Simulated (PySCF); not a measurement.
# AsH3 (arsine) at 4 levels

We compute a comparison of 4 runs (B3LYP/STO-3G, wB97X-V/STO-3G, MP2/STO-3G, CCSD(T)/STO-3G) of AsH3 (arsine). The job is set up through a Python script.

The results are computed with PySCF 2.14.0.

10 further runs of the same task are left out: 1 that didn't finish, 9 set aside as unsound or not needed.

### Step 1. Starting point

AsH3 has 4 atoms, charge 0, and is taken as a singlet. As SMILES, `[AsH3]`. The As1–H4 distance was set to 2.283 Å, away from the relaxed value. At this shape a bond of the SMILES string is far longer than usual.

Bond lengths: As1–H2 1.522 Å, As1–H3 1.522 Å. Angles: H2–As1–H3 92.0°.

### Step 2. A single-point energy at B3LYP/STO-3G (run 1)

input.py reads:

```python
from pyscf import gto, dft

mol = gto.M(
    atom='As -0.790676 0.937670 -0.131740; H -0.224976 1.080370 1.273660; H -1.642876 -0.255430 0.275360; H 0.933900 -0.412500 -0.774500',
    spin=0,
    max_memory=1860,
    basis='sto-3g',
    verbose=4,
)

myscf = dft.RKS(mol, xc='b3lyp')
myscf.conv_tol = 1e-10
myscf.grids.level = 5
myscf.kernel()
if not myscf.converged:
    myscf = myscf.newton().run(myscf.mo_coeff, myscf.mo_occ)

etot = myscf.e_tot
print('E(%s) = %.9f' % ('B3LYP', etot))
```

The run is started by

```console
$ OMP_NUM_THREADS=1 python input.py
```

The program printed:

```text
PySCF version 2.14.0

[... 72 lines left out ...]
converged SCF energy = -2212.25441470296
E(B3LYP) = -2212.254414703
```

Run time: 2.3 s. Hardware: 1 thread of Arm Neoverse V2, shared host; peak memory 0.19 GiB.

### Step 3. A single-point energy at wB97X-V/STO-3G (run 2)

input.py reads:

```python
from pyscf import gto, dft

mol = gto.Mole()
mol.atom = [
    ('As', (-0.790676, 0.937670, -0.131740)),
    ('H', (-0.224976, 1.080370, 1.273660)),
    ('H', (-1.642876, -0.255430, 0.275360)),
    ('H', (0.933900, -0.412500, -0.774500)),
]
mol.basis = 'sto-3g'
mol.max_memory = 1860
mol.verbose = 4
mol.build()

mf = dft.RKS(mol)
mf.xc = 'wb97x-v'
mf.conv_tol = 1e-10
mf.grids.level = 5
mf.nlcgrids.level = 1
mf.kernel()
if not mf.converged:
    mf = mf.newton().run(mf.mo_coeff, mf.mo_occ)

etot = mf.e_tot
print(f'total energy: {etot:.8f} hartree')
```

The run is started by

```console
$ OMP_NUM_THREADS=1 python input.py
```

The program printed:

```text
PySCF version 2.14.0

[... 81 lines left out ...]
converged SCF energy = -2212.08889748806
total energy: -2212.08889749 hartree
```

Run time: 9.3 s. Hardware: 1 thread of Arm Neoverse V2, shared host; peak memory 0.19 GiB.

Run 3 isn't shown in full; the table further down has it.

### Step 4. The energy at CCSD(T)/STO-3G (run 4)

run.py reads:

```python
from pyscf import gto, scf, cc

system = gto.Mole()
system.atom = [
    ('As', (-0.790676, 0.937670, -0.131740)),
    ('H', (-0.224976, 1.080370, 1.273660)),
    ('H', (-1.642876, -0.255430, 0.275360)),
    ('H', (0.933900, -0.412500, -0.774500)),
]
system.verbose = 4
system.basis = 'sto-3g'
system.max_memory = 1860
system.build()

mf = scf.RHF(system)
mf.conv_tol = 1e-10
mf.kernel()
if not mf.converged:
    mf = mf.newton().run(mf.mo_coeff, mf.mo_occ)

mycc = cc.CCSD(mf, frozen=9)
mycc.kernel()
e_t = mycc.ccsd_t()
etot = mycc.e_tot + e_t
print(f'total energy: {etot:.8f} hartree')
```

The run is started by

```console
$ OMP_NUM_THREADS=1 python run.py
```

The program printed:

```text
PySCF version 2.14.0

[... 56 lines left out ...]
converged SCF energy = -2210.86107473587
[... 12 lines left out ...]
Init t2, MP2 energy = -2210.92616832882  E_corr(MP2) -0.0650935929548431
[... 12 lines left out ...]
CCSD converged
[... 2 lines left out ...]
total energy: -2210.97215909 hartree
```

Run time: 0.65 s. Hardware: 1 thread of Arm Neoverse V2, shared host; peak memory 0.1 GiB.

### Step 5. All runs side by side

```tsv
run	level	nlc grid	integration grid	energy (Eh)	dipole moment (D) of the reference	HOMO energy (eV)	LUMO energy (eV)	wall time
1	B3LYP/STO-3G	–	5	-2212.254415	0.90	-4.75	0.87	2.3 s
2	wB97X-V/STO-3G	1	5	-2212.088897	0.93	-7.09	3.36	9.3 s
3	MP2/STO-3G	–	–	-2210.926168	0.89	-7.07	4.97	0.61 s
4	CCSD(T)/STO-3G	–	–	-2210.972159	0.89	-7.07	4.97	0.65 s
```

### Step 6. Summary of results

| quantity | value |
| --- | --- |
| run 4: total energy | -2210.97216 Eh |
| run 4: dipole moment (Hartree–Fock density) | 0.89 D |
| run 4: HOMO energy (Hartree–Fock orbitals) | -7.07 eV |
| run 4: LUMO energy (Hartree–Fock orbitals) | 4.97 eV |
| run 4: HOMO–LUMO gap (Hartree–Fock orbitals) | 12.03 eV |
| run 4: correlation energy (9 core orbitals frozen) | -111.1 mEh |
| run 4: (T) correction | -0.25 mEh |
| run 4: T1 diagnostic | 0.011 |

What this shows: Totals of different functionals can't be ranked against each other. In runs 1, 2, 3, 4 the basis is minimal, so the values are rough. All runs together took 13 s, the longest 9.3 s.
